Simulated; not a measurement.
# CHClFNOSi (SMILES O=C=N[SiH](F)Cl) at CCSD(T)/6-31G(d) (spherical functions)

Aim: the vertical singlet–triplet gap of CHClFNOSi at CCSD(T)/6-31G* (spherical functions), from 2 runs. 

The results are computed with an electronic-structure code.

144 further runs of the same task are left out: 144 set aside as unsound or not needed. Runs told in other sessions of the task aren't counted.

### 1 The system as given

CHClFNOSi has 7 atoms, charge 0, and is taken as a singlet. As SMILES, `O=C=N[SiH](F)Cl`. The shape is that of a PBE0-D4/def2-TZVP optimisation. This is one conformer, not always the lowest.

Bond lengths: O1–C2 1.159 Å, C2–N3 1.198 Å, N3–Si4 1.686 Å, Si4–F5 1.581 Å, Si4–Cl6 2.029 Å, Si4–H7 1.466 Å. Angles: O1–C2–N3 177.6°, C2–N3–Si4 156.6°, N3–Si4–F5 108.1°, N3–Si4–Cl6 110.5°, F5–Si4–Cl6 108.3°, N3–Si4–H7 110.6°, F5–Si4–H7 109.0°, Cl6–Si4–H7 110.3°.

### 2 A single-point energy at CCSD(T)/6-31G(d) (spherical functions)

Contents of in.yaml:

```yaml
crystal:
  periodic: [false, false, false]
  atoms:
    - {symbol: O, position_ang: [0.815200, -2.357500, 1.658700]}
    - {symbol: C, position_ang: [0.512200, -1.559700, 0.874600]}
    - {symbol: "N", position_ang: [0.199300, -0.771000, 0.028300]}
    - {symbol: Si, position_ang: [-0.274200, 0.722000, -0.596700]}
    - {symbol: F, position_ang: [0.917700, 1.292700, -1.464400]}
    - {symbol: Cl, position_ang: [-0.652900, 2.033600, 0.904000]}
    - {symbol: H, position_ang: [-1.456100, 0.571700, -1.450200]}
basis:
  gaussian:
    orbitals: 6-31G_st_-spherical.json
correlation:
  method: ccsd_t
  frozen_orbitals: {C: 1, Cl: 5, F: 1, H: 0, "N": 1, O: 1, Si: 5}
accuracy: high
scf:
  omitted_lower_state_checks: [cluster_reference, increment]
```

The basis set 6-31G* is read from a file made from the Basis Set Exchange's data (not shown).

The run is started by

```
$ dft run in.yaml --threads 1 --pin off --max-ram 3480MiB --events-out events.jsonl --progress --plain --runs-dir runs
```

Log, shortened:

```text
Warning: RAYON_NUM_THREADS=1 ignored (pool sized by the plan → 1); use --threads N
Functional definition: HF
  name "HF"
[...]
1979 factors; integrals over basis functions are off by at most 6.2e-9 eV
[...]
mean field -27640.50668279 eV, -1015.7698851841 hartree, gradient 9.4e-9 eV, S^2 0.000000; 0 other end points of the search recorded, 0 dependent functions left out
14 core orbitals not correlated: weight in the atoms' cores, before any rotation towards them, 1.000 or more for the frozen orbitals, at most 0.000 for the correlated occupied ones
reference -27640.50668279 eV, -1015.7698851841 hartree; 17, 17 occupied and 63, 63 virtual orbitals, 1979 factors
second order -22.28822042 eV of doubles, -0.00000000 eV of singles
cycle   1  -22.06034780 eV  change    2.3e-1 eV  update   1.3e-1
[...]
cycle  20  -22.80783690 eV  change    2.3e-9 eV  update   3.3e-9
perturbative correction -0.72068791 eV, -0.0264847923 hartree
Total energy: -27664.03520760 eV, -1016.6345425228 hartree
Checks for a lower state left out: cluster_reference, increment
```

Run time: 29 s. Hardware: 1 thread of Arm Neoverse V2, shared host; peak memory 0.56 GiB.

### 3 The triplet, same level

Contents of run.yaml:

```yaml
basis:
  gaussian: {orbitals: 6-31G_st_-spherical.json}
crystal:
  periodic: [false, false, false]
  atoms:
    - symbol: O
      position_ang: [0.815200, -2.357500, 1.658700]
    - symbol: C
      position_ang: [0.512200, -1.559700, 0.874600]
    - symbol: "N"
      position_ang: [0.199300, -0.771000, 0.028300]
    - symbol: Si
      position_ang: [-0.274200, 0.722000, -0.596700]
    - symbol: F
      position_ang: [0.917700, 1.292700, -1.464400]
    - symbol: Cl
      position_ang: [-0.652900, 2.033600, 0.904000]
    - symbol: H
      position_ang: [-1.456100, 0.571700, -1.450200]
accuracy: high
correlation: {method: ccsd_t, frozen_orbitals: {C: 1, Cl: 5, F: 1, H: 0, "N": 1, O: 1, Si: 5}}
total_charge: 0
scf: {omitted_lower_state_checks: [cluster_reference, increment]}
magnetization: {spin_polarized: true, initial_magnetization: 2}
```

The basis set 6-31G* is read from a file made from the Basis Set Exchange's data (not shown).

The run is started by

```
$ dft run run.yaml --threads 1 --pin off --max-ram 3480MiB --events-out events.jsonl --progress --plain --runs-dir runs
```

Log, shortened:

```text
Warning: RAYON_NUM_THREADS=1 ignored (pool sized by the plan → 1); use --threads N
[... 2 set-up lines as earlier in the session ...]
[...]
1979 factors; integrals over basis functions are off by at most 6.2e-9 eV
[...]
mean field -27633.95923154 eV, -1015.5292707888 hartree, gradient 2.3e-8 eV, S^2 2.019864; 10 other end points of the search recorded, 0 dependent functions left out
14 core orbitals not correlated: weight in the atoms' cores, before any rotation towards them, 1.000 or more for the frozen orbitals, at most 0.000 for the correlated occupied ones
reference -27633.95923154 eV, -1015.5292707888 hartree; 18, 16 occupied and 62, 64 virtual orbitals, 1979 factors
second order -21.07420516 eV of doubles, -0.00000000 eV of singles
cycle   1  -21.38027646 eV  change   -3.1e-1 eV  update   1.3e-1
[...]
cycle  55  -22.17042550 eV  change   3.7e-10 eV  update   2.8e-9
perturbative correction -0.65543251 eV, -0.0240867004 hartree
Total energy: -27656.78508955 eV, -1016.3681055988 hartree
Checks for a lower state left out: cluster_reference, increment
```

It took 3.6 min on 1 thread of Arm Neoverse V2, shared host; peak memory 1.2 GiB.

### 4 Results

Level: CCSD(T)/6-31G* (spherical functions), 14 core orbitals frozen.

| quantity | value |
| --- | --- |
| singlet: total energy | -1016.63454 Eh |
| singlet: correlation energy (14 core orbitals frozen) | -864.7 mEh |
| singlet: (T) correction | -26.48 mEh |
| singlet: T1 diagnostic | 0.015 |
| triplet: total energy | -1016.36811 Eh |
| triplet: correlation energy (14 core orbitals frozen) | -838.8 mEh |
| triplet: (T) correction | -24.09 mEh |
| triplet: ⟨S²⟩ of the reference determinant | 2.020 |
| triplet: T1 diagnostic | 0.023 |
| vertical energy of the triplet above the singlet | 7.250 eV |

In words: At this shape the triplet lies 7.25 eV (700 kJ/mol) above the singlet. The triples (singlet) make up 3.1 % of the correlation energy. The triples (triplet) make up 2.9 % of the correlation energy.
